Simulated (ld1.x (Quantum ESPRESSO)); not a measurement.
# Pseudopotential generation for neodymium: PAW, PBE, part 2 of 2

Aim: build the potential from the settings below, then test how well it stands in for the atom: other configurations, scattering, ghost states and the plane-wave cutoff that it needs.

ld1.x (Quantum ESPRESSO) 7.5; PBE, scalar-relativistic. Step numbers count through all parts.

## 3. Configuration tests

Input file Nd.test.in:

```
 &input
   title='Nd', zed=60., rel=1, dft='PBE', iswitch=2,
   config='[Xe] 4f4 5d0 6s1.5 6p0.5'
 /
 &test
   file_pseudo='Nd.UPF', nconf=8,
   configts(1)='4d10 4f4 5s2 5p6 5d0 6s1.5 6p0.5',
   configts(2)='4d10 4f4 5s2 5p6 5d0 6s2 6p0',
   configts(3)='4d10 4f4 5s2 5p6 5d0 6s1 6p0',
   configts(4)='4d10 4f4 5s2 5p6 5d0 6s0 6p0',
   configts(5)='4d10 4f4 5s2 5p6 5d0.5 6s1.5 6p0',
   configts(6)='4d10 4f4 5s1 5p6 5d0 6s2 6p0',
   configts(7)='4d10 4f3 5s2 5p6 5d0 6s2 6p0',
   configts(8)='4d10 4f2 5s2 5p6 5d0 6s0 6p0'
 /
```

The run is started by

```console
ld1.x < Nd.test.in > Nd.test.out
```

Nd.test.out, the pseudopotential blocks, each with the warnings that came before it:

```text
     Warning: n=3, l=2 expected 0 nodes, found 1
     ---------------------- Testing the pseudopotential ----------------------

     Nd
     scalar relativistic calculation

     atomic number is 60.00   valence charge is 24.00
     dft =SLA  PW   PBX  PBC   lsd =0 sic =0 latt =0  beta=0.20 tr2=1.0E-14
     mesh =1257 r(mesh) = 100.04854 xmin = -7.00 dx = 0.01250

     n l     nl             e AE (Ry)        e PS (Ry)    De AE-PS (Ry)
     3 2     4D   1(10.00)       -8.61949       -8.61956        0.00006
     4 3     4F   1( 4.00)       -0.17308       -0.17313        0.00006
     1 0     5S   1( 2.00)       -3.02025       -3.02029        0.00005
     2 1     5P   1( 6.00)       -1.66932       -1.66936        0.00004
     4 2     5D   1( 0.00)       -0.17554       -0.17557        0.00003
     2 0     6S   1( 1.50)       -0.28292       -0.28294        0.00002
     3 1     6P   1( 0.50)       -0.11173       -0.11174        0.00001

     eps = 3.7E-15  iter =  6

     Etot =  -19247.891667 Ry,   -9623.945833 Ha, -261880.907283 eV
     Etotps =  -908.036199 Ry,    -454.018100 Ha,  -12354.461875 eV

     Ekin =     784.584476 Ry,     392.292238 Ha,   10674.815610 eV
     Encl =   -1676.950912 Ry,    -838.475456 Ha,  -22816.079487 eV
     Ehrt =     428.551525 Ry,     214.275762 Ha,    5830.740533 eV
     Ecxc =    -444.221289 Ry,    -222.110644 Ha,   -6043.938531 eV
     (Ecc =     -39.894221 Ry,     -19.947111 Ha,    -542.788532 eV)

     ---------------------- End of pseudopotential test ----------------------

     ---------------------- Testing the pseudopotential ----------------------

     Nd
     [...]
     n l     nl             e AE (Ry)        e PS (Ry)    De AE-PS (Ry)
     3 2     4D   1(10.00)       -8.57537       -8.57550        0.00013
     4 3     4F   1( 4.00)       -0.12871       -0.12877        0.00006
     1 0     5S   1( 2.00)       -2.97396       -2.97396       -0.00001
     2 1     5P   1( 6.00)       -1.62347       -1.62347        0.00000
     4 2     5D   1( 0.00)       -0.14092       -0.14094        0.00002
     2 0     6S   1( 2.00)       -0.25737       -0.25739        0.00002
     3 1     6P   1( 0.00)       -0.09054       -0.09056        0.00003

     eps = 4.6E-15  iter = 12

     Etot =  -19247.976098 Ry,   -9623.988049 Ha, -261882.056035 eV
     Etotps =  -908.120669 Ry,    -454.060335 Ha,  -12355.611143 eV
     dEtot_ae =      -0.084432 Ry
     dEtot_ps =      -0.084470 Ry,   Delta E=       0.000038 Ry

     [...]
     ---------------------- End of pseudopotential test ----------------------

     ---------------------- Testing the pseudopotential ----------------------

     Nd
     [...]
     n l     nl             e AE (Ry)        e PS (Ry)    De AE-PS (Ry)
     3 2     4D   1(10.00)       -9.00818       -9.00865        0.00046
     4 3     4F   1( 4.00)       -0.56207       -0.56239        0.00032
     1 0     5S   1( 2.00)       -3.41257       -3.41268        0.00011
     2 1     5P   1( 6.00)       -2.06109       -2.06111        0.00002
     4 2     5D   1( 0.00)       -0.53759       -0.53760        0.00001
     2 0     6S   1( 1.00)       -0.60255       -0.60257        0.00001
     3 1     6P   1( 0.00)       -0.38499       -0.38498       -0.00002

     eps = 7.4E-15  iter = 12

     Etot =  -19247.549946 Ry,   -9623.774973 Ha, -261876.257938 eV
     Etotps =  -907.694341 Ry,    -453.847170 Ha,  -12349.810648 eV
     dEtot_ae =       0.341721 Ry
     dEtot_ps =       0.341859 Ry,   Delta E=      -0.000138 Ry

     [...]
     ---------------------- End of pseudopotential test ----------------------

     ---------------------- Testing the pseudopotential ----------------------

     Nd
     [...]
     n l     nl             e AE (Ry)        e PS (Ry)    De AE-PS (Ry)
     3 2     4D   1(10.00)       -9.51845       -9.51848        0.00002
     4 3     4F   1( 4.00)       -1.07123       -1.07148        0.00025
     1 0     5S   1( 2.00)       -3.92700       -3.92749        0.00049
     2 1     5P   1( 6.00)       -2.57111       -2.57147        0.00036
     4 2     5D   1( 0.00)       -0.99726       -0.99739        0.00013
     2 0     6S   1( 0.00)       -0.98448       -0.98453        0.00006
     3 1     6P   1( 0.00)       -0.70745       -0.70751        0.00006

     eps = 3.8E-15  iter = 16

     Etot =  -19246.757139 Ry,   -9623.378569 Ha, -261865.471244 eV
     Etotps =  -906.901245 Ry,    -453.450623 Ha,  -12339.020035 eV
     dEtot_ae =       1.134528 Ry
     dEtot_ps =       1.134954 Ry,   Delta E=      -0.000426 Ry

     [...]
     ---------------------- End of pseudopotential test ----------------------

     ---------------------- Testing the pseudopotential ----------------------

     Nd
     [...]
     n l     nl             e AE (Ry)        e PS (Ry)    De AE-PS (Ry)
     3 2     4D   1(10.00)       -8.53193       -8.53211        0.00018
     4 3     4F   1( 4.00)       -0.08461       -0.08466        0.00005
     1 0     5S   1( 2.00)       -2.92586       -2.92579       -0.00007
     2 1     5P   1( 6.00)       -1.57855       -1.57856        0.00002
     4 2     5D   1( 0.50)       -0.11447       -0.11453        0.00006
     2 0     6S   1( 1.50)       -0.24048       -0.24055        0.00007
     3 1     6P   1( 0.00)       -0.08205       -0.08213        0.00008

     eps = 7.3E-15  iter = 10

     Etot =  -19247.915433 Ry,   -9623.957716 Ha, -261881.230634 eV
     Etotps =  -908.059939 Ry,    -454.029970 Ha,  -12354.784874 eV
     dEtot_ae =      -0.023766 Ry
     dEtot_ps =      -0.023740 Ry,   Delta E=      -0.000026 Ry

     [...]
     ---------------------- End of pseudopotential test ----------------------

     BEWARE! Errors in PS-KS equations
     Warning: n=1, l=0 expected 0 nodes, found 1
     Warning: n=2, l=0 expected 1 nodes, found 2
     Warning: n=2, l=1 expected 0 nodes, found 1
     ---------------------- Testing the pseudopotential ----------------------

     Nd
     [...]
     n l     nl             e AE (Ry)        e PS (Ry)    De AE-PS (Ry)
     3 2     4D   1(10.00)       -9.43183       -2.50790       -6.92393  !
     4 3     4F   1( 4.00)       -0.95437       -0.11250       -0.84187  !
     1 0     5S   1( 1.00)       -3.77188       -4.52260        0.75073  !
     2 1     5P   1( 6.00)       -2.38039       -3.63712        1.25673  !
     4 2     5D   1( 0.00)       -0.73592       -0.73592        0.00000
     2 0     6S   1( 2.00)       -0.71148       -0.42477       -0.28671  !
     3 1     6P   1( 0.00)       -0.45616       -0.45616        0.00000

     eps = 1.7E-15  iter = 24

     Etot =  -19244.616987 Ry,   -9622.308493 Ha, -261836.352992 eV
     Etotps =  -436.435331 Ry,    -218.217666 Ha,   -5938.005187 eV
     dEtot_ae =       3.274680 Ry
     dEtot_ps =     471.600868 Ry,   Delta E=    -468.326188 Ry

     [...]
     ---------------------- End of pseudopotential test ----------------------

     BEWARE! Errors in PS-KS equations
     ---------------------- Testing the pseudopotential ----------------------

     Nd
     [...]
     n l     nl             e AE (Ry)        e PS (Ry)    De AE-PS (Ry)
     3 2     4D   1(10.00)       -9.66846       -5.35782       -4.31064  !
     4 3     4F   1( 3.00)       -1.12236       -0.03009       -1.09228  !
     1 0     5S   1( 2.00)       -3.82444       -4.93417        1.10974  !
     2 1     5P   1( 6.00)       -2.41222       -1.70665       -0.70556  !
     4 2     5D   1( 0.00)       -0.73900       -0.73900        0.00000
     2 0     6S   1( 2.00)       -0.71219       -0.14387       -0.56832  !
     3 1     6P   1( 0.00)       -0.45753       -0.45753        0.00000

     eps = 3.6E-17  iter = 22

     Etot =  -19247.374456 Ry,   -9623.687228 Ha, -261873.870276 eV
     Etotps =  -457.775940 Ry,    -228.887970 Ha,   -6228.358960 eV
     dEtot_ae =       0.517210 Ry
     dEtot_ps =     450.260259 Ry,   Delta E=    -449.743049 Ry

     [...]
     ---------------------- End of pseudopotential test ----------------------
```

3 tests gave no usable energy difference (4d10 4f4 5s1 5p6 5d0 6s2 6p0; 4d10 4f3 5s2 5p6 5d0 6s2 6p0; 4d10 4f2 5s2 5p6 5d0 6s0 6p0); the test run stopped with "negative rho".

Energies count from the reference configuration 4d10 4f4 5s2 5p6 5d0 6s1.5 6p0.5; the error is all-electron less pseudo.

```tsv
valence configuration	charge	ΔE all-electron (eV)	error AE − PS (meV)
4d10 4f4 5s2 5p6 5d0 6s2 6p0	0	-1.149	+0.5
4d10 4f4 5s2 5p6 5d0 6s1 6p0	+1	4.649	-1.9
4d10 4f4 5s2 5p6 5d0 6s0 6p0	+2	15.436	-5.8
4d10 4f4 5s2 5p6 5d0.5 6s1.5 6p0	0	-0.323	-0.4
```

## 4. Logarithmic derivatives

Taken from the files of the generation run. The phase is arctan(r·u′/u) with u = r·R, unwrapped, with energies in Ry. A pole is an energy at which the radial function vanishes at the test radius. The pseudo phase is shifted by a multiple of π to meet the all-electron one at the reference energy. Levels narrower than the energy grid can be missing from the poles. Left out: s, where the overlap operator is not positive , so their phases aren't trusted. The last column is the largest difference on the grid between −1 and +1 Ry.

| channel | radius (bohr) | reference (Ry) | poles AE | poles PS | window around the reference with phases within 0.05 rad (Ry) | largest difference near zero (rad) |
| --- | --- | --- | --- | --- | --- | --- |
| p | 3.20 | -0.11 | -1.53, 3.20 | -1.53, 3.11 | below 4.6 | 0.006 |
| d | 3.20 | -0.18 | 0.49 | 0.50 | below 1.8 | 0.008 |
| f | 3.20 | -0.17 | -0.13, 2.93 | -0.13, 2.99 | below 0.8 | 0.078 |

Phases (rad) along the scan:

```csv
E (Ry),f AE,f PS,d AE,d PS
-11.00,1.478,1.478,1.476,1.476
-10.52,1.476,1.476,1.474,1.474
-10.04,1.474,1.474,1.471,1.471
-9.56,1.472,1.472,1.469,1.469
-9.08,1.470,1.470,1.466,1.466
-8.60,1.467,1.467,1.463,1.463
-8.12,1.464,1.464,1.460,1.460
-7.64,1.461,1.461,1.456,1.456
-7.16,1.458,1.458,1.452,1.452
-6.68,1.454,1.454,1.448,1.448
-6.20,1.450,1.450,1.443,1.443
-5.72,1.445,1.445,1.438,1.438
-5.24,1.440,1.440,1.431,1.431
-4.76,1.434,1.434,1.424,1.424
-4.28,1.428,1.428,1.415,1.415
-3.80,1.420,1.420,1.405,1.405
-3.32,1.411,1.411,1.392,1.393
-2.84,1.399,1.400,1.376,1.376
-2.36,1.386,1.386,1.354,1.354
-1.88,1.368,1.368,1.322,1.322
-1.40,1.343,1.344,1.268,1.268
-0.92,1.305,1.306,1.149,1.150
-0.44,1.208,1.212,0.627,0.628
0.04,-1.827,-1.821,-1.244,-1.243
0.52,-2.023,-2.005,-1.582,-1.579
1.00,-2.454,-2.376,-1.712,-1.704
1.48,-3.813,-3.652,-1.837,-1.817
1.96,-4.432,-4.390,-2.072,-2.002
2.44,-4.616,-4.598,-2.945,-2.551
2.92,-4.710,-4.701,-4.152,-3.864
3.40,-4.782,-4.776,-4.462,-4.359
3.88,-4.860,-4.856,-4.579,-4.519
4.36,-4.985,-4.984,-4.643,-4.598
4.84,-5.356,-5.352,-4.686,-4.646
```

## 5. Plane-wave convergence, by spherical Bessel functions

This step uses the generator's waves and projectors in a separate script. Basis: spherical Bessel functions vanishing at 20 bohr, q² up to the cutoff; potential fixed at the reference.

No cutoffs are read. The overlap operator is not positive in s (lowest eigenvalue -0.084), so the test is not defined there. The ghost test is not conclusive.

## 6. Summary of results

The summary covers parts 1 to 2.

| quantity | value |
| --- | --- |
| cutoffs | not determined |
| bound ghosts | not determined |
| largest test error (AE − PS) | -5.8 meV, for 4d10 4f4 5s2 5p6 5d0 6s0 6p0 (3 tests unsolved) |
| largest phase difference near zero energy, channels read | 0.078 rad |
| lowest eigenvalue of the overlap (Bessel basis) | -0.084 (s) |
| density cutoff estimated by the generator | 582 Ry |

The overlap operator is not positive definite in s, so a plane-wave run would break down once the basis is large enough. The worst unpolarised test, 4d10 4f4 5s2 5p6 5d0 6s0 6p0, is off by 5.8 meV on 15.4 eV; by total energies transferability rates as good where solved. The test run broke off, so later configurations gave nothing; the verdict rests on few tests. No cutoffs are read. Ghosts could not be judged. Near zero energy the largest phase difference among the channels read is 0.08 rad, in the f channel. All of this concerns the isolated atom, not yet a solid.

Timing: the run behind this needed 4.1 s (wall time) on one thread of Arm Neoverse V1. The machine was shared with other jobs.
